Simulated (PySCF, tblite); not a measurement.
# C₄H₉FGeS₂: geometry, infrared bands and NMR shifts

Wanted: the infrared bands and NMR shifts of C₄H₉FGeS₂ (`FCC1C[S][GeH2][S]C1`), by calculation.

The runs use tblite 0.8.0 and PySCF 2.14.0, with density-fitted response routines of our own; the level of theory stands in each step. All values are computed, except where a source is named. Atoms are numbered from 0 throughout.

### Step 1. The molecule as given

17 atoms, charge 0, multiplicity 1; geometry from: force field or distance geometry start.

Bonds of the start (Å): F0–C1 1.38, C1–C2 1.55, C2–C3 1.56, C3–S4 1.83, S4–Ge5 2.21, Ge5–S6 2.21, S6–C7 1.82, C7–C2 1.54, C1–H8 1.12, C1–H9 1.11, C2–H10 1.11, C3–H11 1.11, C3–H12 1.10, Ge5–H13 1.55, Ge5–H14 1.56, C7–H15 1.12, C7–H16 1.11.

### Step 2. Optimising the geometry with GFN2-xTB

Job settings and geometry (Å):

```
{"job": {"kind": "relax", "xc": "GFN2-xTB", "basis": "xTB"}, "charge": 0, "multiplicity": 1}
F     -2.142200    -1.078400    -1.069900
C     -2.136400    -0.516200     0.189700
C     -0.711300    -0.022500     0.556300
C     -0.297100     1.101800    -0.446700
S      0.942000     2.236800     0.270200
Ge     2.528100     0.699700     0.356100
S      1.723800    -0.916600     1.628700
C      0.278600    -1.204000     0.564800
H     -2.458800    -1.288100     0.935400
H     -2.863800     0.316500     0.243700
H     -0.784000     0.408700     1.575900
H     -1.179300     1.720000    -0.693200
H      0.072900     0.665000    -1.381900
H      2.838400     0.157900    -1.064600
H      3.808500     1.303700     1.003900
H     -0.230900    -2.111600     0.980900
H      0.604600    -1.460700    -0.466000
```

Started as:

```
OMP_NUM_THREADS=1 python probes_run.py task.json out
```

This one command runs all jobs of the session in turn.

Log:

```text
step      E/eV     max force
  0    -717.12795    1.064
  1    -717.20063    0.503
  2    -717.23667    0.367
  3    -717.24294    0.187
  4    -717.24811    0.121
  5    -717.25098    0.148
  6    -717.25365    0.115
  7    -717.25545    0.106
  8    -717.25704    0.080
  9    -717.25822    0.074
 10    -717.25924    0.070
 11    -717.26018    0.081
 12    -717.26103    0.075
 13    -717.26172    0.059
 14    -717.26236    0.049
 15    -717.26310    0.067
 16    -717.26395    0.075
 17    -717.26469    0.083
 18    -717.26527    0.079
 19    -717.26587    0.067
 20    -717.26674    0.095
 21    -717.26790    0.097
 22    -717.26891    0.063
 23    -717.26947    0.052
 24    -717.26975    0.041
 25    -717.26995    0.031
 26    -717.27011    0.026
 27    -717.27019    0.021
 28    -717.27024    0.018
 29    -717.27032    0.026
 30    -717.27041    0.029
 31    -717.27050    0.023
 32    -717.27054    0.022
 33    -717.27057    0.021
 34    -717.27059    0.017
 35    -717.27063    0.018
 36    -717.27066    0.013
 37    -717.27070    0.013
 38    -717.27072    0.012
 39    -717.27074    0.015
 40    -717.27076    0.017
 41    -717.27078    0.011
 42    -717.27080    0.012
 43    -717.27083    0.015
 44    -717.27087    0.020
 45    -717.27091    0.022
 46    -717.27095    0.017
 47    -717.27100    0.014
 48    -717.27106    0.020
 49    -717.27113    0.024
 50    -717.27122    0.023
 51    -717.27129    0.018
 52    -717.27134    0.018
 53    -717.27139    0.022
 54    -717.27144    0.028
 55    -717.27149    0.023
 56    -717.27152    0.010
 57    -717.27154    0.008
```

Relaxation path: (not every step is listed)

| step | energy from step 0 (eV) | largest force (eV/Å) |
| --- | --- | --- |
| 0 | 0.0000 | 1.0639 |
| 1 | -0.0727 | 0.5032 |
| 2 | -0.1087 | 0.3671 |
| 3 | -0.1150 | 0.1869 |
| 4 | -0.1202 | 0.1213 |
| 5 | -0.1230 | 0.1478 |
| 6 | -0.1257 | 0.1147 |
| 7 | -0.1275 | 0.1063 |
| 8 | -0.1291 | 0.0798 |
| 12 | -0.1331 | 0.0747 |
| 16 | -0.1360 | 0.0745 |
| 20 | -0.1388 | 0.0952 |
| 24 | -0.1418 | 0.0413 |
| 28 | -0.1423 | 0.0179 |
| 32 | -0.1426 | 0.0222 |
| 36 | -0.1427 | 0.0133 |
| 40 | -0.1428 | 0.0166 |
| 44 | -0.1429 | 0.0196 |
| 48 | -0.1431 | 0.0199 |
| 52 | -0.1434 | 0.0185 |
| 53 | -0.1434 | 0.0219 |
| 54 | -0.1435 | 0.0277 |
| 55 | -0.1435 | 0.0226 |
| 56 | -0.1436 | 0.0100 |
| 57 | -0.1436 | 0.0081 |

Close pairs (by a distance rule), those that changed most:

| bond | before (Å) | after (Å) | change (Å) |
| --- | --- | --- | --- |
| Ge5–H14 | 1.557 | 1.506 | -0.051 |
| C2–C3 | 1.563 | 1.529 | -0.034 |
| C7–H15 | 1.121 | 1.090 | -0.031 |
| C1–H8 | 1.121 | 1.095 | -0.026 |
| Ge5–H13 | 1.552 | 1.526 | -0.026 |
| C1–C2 | 1.552 | 1.532 | -0.020 |
| C7–H16 | 1.111 | 1.091 | -0.020 |
| S6–C7 | 1.817 | 1.837 | +0.019 |

The final coordinates are the input of the step that follows.

### Step 3. Vibrational analysis with GFN2-xTB

Job settings and geometry (Å):

```
{"job": {"kind": "ir", "xc": "GFN2-xTB", "basis": "xTB"}, "charge": 0, "multiplicity": 1}
F     -2.172231    -1.066886    -1.028861
C     -2.139072    -0.512644     0.226610
C     -0.727000    -0.019094     0.556557
C     -0.336636     1.067234    -0.446099
S      0.975743     2.210955     0.138879
Ge     2.602544     0.721525     0.360329
S      1.765092    -0.971134     1.521018
C      0.228934    -1.212371     0.543843
H     -2.461195    -1.292307     0.924060
H     -2.859412     0.311492     0.226582
H     -0.760022     0.410361     1.563990
H     -1.183884     1.726085    -0.634110
H     -0.027793     0.627682    -1.395720
H      3.067323     0.241210    -1.011548
H      3.764373     1.330224     1.099598
H     -0.240733    -2.074764     1.016218
H      0.496971    -1.485538    -0.477975
```

Log:

```text
mode    cm-1     km/mol
  1      56.5      1.32
  2      79.3      5.54
  3     103.9      0.20
  4     139.7      7.79
  5     151.3      8.50
  6     259.9      6.07
  7     266.2      0.02
  8     329.4      4.92
  9     364.2     25.85
 10     390.4     20.55
 11     391.0     30.75
 12     432.5     15.61
 13     563.0      5.88
 14     567.3     26.66
 15     621.5    365.11
 16     717.1      0.01
 17     779.1     93.69
 18     782.7    174.74
 19     826.1      1.80
 20     867.7      0.07
 21     917.1      5.78
 22     940.5      0.20
 23    1020.0     26.37
 24    1079.6     49.16
 25    1094.4      0.63
 26    1115.4      1.52
 27    1207.1      3.99
 28    1210.9      0.22
 29    1223.7      5.05
 30    1250.9      3.06
 31    1291.3     22.81
 32    1313.5      0.25
 33    1324.1      7.22
 34    1440.9      3.77
 35    1447.3      3.09
 36    1459.4      8.79
 37    1789.1    294.90
 38    1964.0    349.04
 39    2940.2      9.30
 40    2948.0     21.43
 41    2953.4     23.40
 42    2965.2      0.42
 43    2968.8     22.57
 44    2998.7      7.37
 45    2999.6      6.60
```

The strongest bands and the atoms that carry them (share of the mass-weighted mode):

| cm⁻¹ | km/mol | atoms |
| --- | --- | --- |
| 391 | 30.8 | S6 32 %, S4 29 %, Ge5 29 % |
| 567 | 26.7 | H14 72 %, H13 21 % |
| 622 | 365.1 | H13 76 %, H14 20 % |
| 779 | 93.7 | H14 27 %, H13 23 %, C3 12 %, C7 12 % |
| 783 | 174.7 | H14 24 %, H13 23 %, C3 13 %, C7 13 % |
| 1080 | 49.2 | C1 37 %, C2 22 %, F0 15 % |
| 1789 | 294.9 | H13 94 % |
| 1964 | 349.0 | H14 93 % |

### Step 4. Shielding tensors: PBE0/pcSseg-1

The job, as its differences from that of step 3:

```diff
@@ -1,2 +1,2 @@
-{"job": {"kind": "ir", "xc": "GFN2-xTB", "basis": "xTB"}, "charge": 0, "multiplicity": 1}
+{"job": {"kind": "nmr", "xc": "PBE0", "basis": "pcSseg-1"}, "charge": 0, "multiplicity": 1}
 F     -2.172231    -1.066886    -1.028861
```

With the program's defaults for keys left out, this is: GIAO PBE0/pcSseg-1 NMR shielding, non-relativistic, gas phase.

Log:

```text
coarse grid: 68320 points
cycle   1  E = -3129.9130318718  dE =  2.341e-01  |g| = 9.909e-01  |ddm| = 3.901e+00
cycle   2  E = -3129.8556547562  dE =  5.738e-02  |g| = 1.132e+00  |ddm| = 1.354e+00
cycle   3  E = -3130.0048917312  dE = -1.492e-01  |g| = 1.190e-01  |ddm| = 8.697e-01
cycle   4  E = -3130.0072628655  dE = -2.371e-03  |g| = 4.301e-02  |ddm| = 1.289e-01
cycle   5  E = -3130.0075573120  dE = -2.944e-04  |g| = 7.254e-03  |ddm| = 3.331e-02
cycle   6  E = -3130.0075659446  dE = -8.633e-06  |g| = 2.478e-03  |ddm| = 1.042e-02
final grid: 141320 points
cycle   7  E = -3130.0075339410  dE =  1.053e-06  |g| = 3.363e-03  |ddm| = 7.941e-03
cycle   8  E = -3130.0075313781  dE =  2.563e-06  |g| = 4.928e-03  |ddm| = 9.428e-03
cycle   9  E = -3130.0075368788  dE = -5.501e-06  |g| = 3.397e-04  |ddm| = 5.122e-03
cycle  10  E = -3130.0075369029  dE = -2.410e-08  |g| = 4.662e-05  |ddm| = 3.869e-04
cycle  11  E = -3130.0075369034  dE = -4.584e-10  |g| = 7.583e-06  |ddm| = 5.739e-05
converged SCF energy = -3130.0075369034

GIAO shielding tensors (ppm)
atom      isotropic    diamagn.    paramagn.     s11        s22        s33       span
  0 F      434.840     475.848     -41.008    400.277    441.345    462.898     62.621
  1 C       92.046     240.354    -148.308     67.090     85.218    123.829     56.740
  2 C      138.343     248.154    -109.812    120.515    124.556    169.957     49.441
  3 C      149.037     248.438     -99.401    135.426    146.477    165.209     29.783
  4 S      596.478    1055.857    -459.380    489.224    614.601    685.609    196.385
  5 Ge    1376.004    2756.213   -1380.209   1240.474   1414.998   1472.540    232.066
  6 S      596.466    1055.768    -459.302    489.058    614.688    685.651    196.593
  7 C      149.033     248.339     -99.306    135.445    146.470    165.184     29.739
  8 H       27.120      28.676      -1.556     22.593     27.458     31.310      8.717
  9 H       27.120      28.678      -1.558     22.594     27.457     31.309      8.715
 10 H       30.008      31.519      -1.511     27.330     30.145     32.549      5.219
 11 H       28.910      30.794      -1.884     21.713     28.920     36.096     14.384
 12 H       28.636      30.965      -2.329     23.843     28.575     33.489      9.646
 13 H       25.622      28.079      -2.458     18.784     20.822     37.258     18.475
 14 H       26.675      27.824      -1.148     20.303     20.406     39.317     19.014
 15 H       28.906      30.630      -1.724     21.708     28.918     36.093     14.385
 16 H       28.634      30.848      -2.214     23.842     28.574     33.486      9.644
```

Wall time 87 s (1 thread of Arm Neoverse N1, shared host); peak memory 1.1 GiB.

Shifts follow as δ = σ(reference) − σ, with reference shieldings (ppm) from runs at the same level and on the same kind of geometry: ¹H TMS 31.72, ¹³C TMS 186.9, ¹⁹F CFCl3 170.9, ³³S CS2 504, ⁷³Ge GeMe4 1331. The references are single molecules in the gas phase, so shifts against H2O, NH3, PH3, H3PO4 or CFCl3 are not on the usual liquid scales and can be off by tens of ppm. Atoms listed in one row are averaged.

| atoms | environment | σ (ppm) | δ (ppm) |
| --- | --- | --- | --- |
| C1 | sp3 CH2 bonded to F | 92.0 | 94.9 |
| C2 | sp3 CH in a ring | 138.3 | 48.6 |
| C3, C7 | sp3 CH2 bonded to S | 149.0 | 37.9 |
| H13 | hydrogen on a germanium bonded to 2 S, in a 6-membered ring | 25.62 | 6.10 |
| H14 | hydrogen on a germanium bonded to 2 S, in a 6-membered ring | 26.68 | 5.04 |
| H8, H9 | hydrogen on an sp3 CH2 bonded to F | 27.12 | 4.60 |
| H12, H16 | hydrogen on an sp3 CH2 bonded to S | 28.63 | 3.08 |
| H11, H15 | hydrogen on an sp3 CH2 bonded to S | 28.91 | 2.81 |
| H10 | hydrogen on an sp3 CH in a ring | 30.01 | 1.71 |
| F0 | fluorine on an sp3 carbon | 434.8 | -263.9 |
| S4, S6 | sulfur bonded to C, Ge, in a 6-membered ring | 596 | -93 |
| Ge5 | germanium bonded to 2 S, 2 H, in a 6-membered ring | 1376 | -45 |

The run also stored atomic charges by several schemes (e):

| atoms | Mulliken | IAO | Hirshfeld | ESP fit |
| --- | --- | --- | --- | --- |
| F0 | -0.34 | -0.33 | -0.11 | -0.22 |
| C1 | 0.21 | 0.05 | 0.03 | -0.07 |
| C2 | -0.33 | -0.13 | -0.04 | 0.33 |
| C3, C7 | -0.28 | -0.33 | -0.07 | -0.58 |
| S4, S6 | -0.17 | -0.17 | -0.10 | -0.20 |
| Ge5 | 0.25 | 0.51 | 0.29 | 0.24 |

Mayer bond orders: F0–C1 0.88, C1–C2 1.04, C2–C3 0.95, C3–S4 1.00, S4–Ge5 1.00, Ge5–S6 1.00, S6–C7 1.00, C7–C2 0.95.

Ring of atoms C2, C3, S4, Ge5, S6, C7: NICS(0) -2.8, NICS(1) -1.7, NICS(1)zz 7.2 ppm (means of both faces).

### Step 5. What came out

| quantity | value |
| --- | --- |
| strongest single infrared mode (GFN2-xTB) | 622 cm⁻¹, 365 km/mol |
| zero-point energy (GFN2-xTB) | 75.1 kcal/mol |
| ¹³C shifts against TMS (PBE0/pcSseg-1, means over atoms taken as alike) | 94.9, 48.6, 37.9 ppm |
| ¹H shifts against TMS (PBE0/pcSseg-1, means over atoms taken as alike) | 6.10, 5.04, 4.60, 3.08, 2.81, 1.71 ppm |
| ¹⁹F shifts against CFCl3 (PBE0/pcSseg-1) | -263.9 ppm |
| ³³S shifts against CS2 (PBE0/pcSseg-1, means over atoms taken as alike) | -93 ppm |
| ⁷³Ge shifts against GeMe4 (PBE0/pcSseg-1) | -45 ppm |

**Reading.** Over 57 steps the energy fell by 0.144 eV; of the close pairs, Ge5–H14 changed most, 1.557 to 1.506 Å. No mode is imaginary among the 45: a minimum at this level. The strongest single mode, at 622 cm⁻¹, moves mainly H13. GFN2-xTB is a fitted tight-binding method: band positions and strengths are rough. Its intensities can rank the bands wrongly. C1 (sp3 CH2 bonded to F) lies farthest downfield among carbon, at 94.9 ppm; pulled downfield by the heteroatom. At PBE0/pcSseg-1: The largest span, 232 ppm, is at Ge5, where the paramagnetic term is -1380 ppm. Spin-orbit coupling is left out, which matters for shieldings and couplings at and beside the heavy atoms.
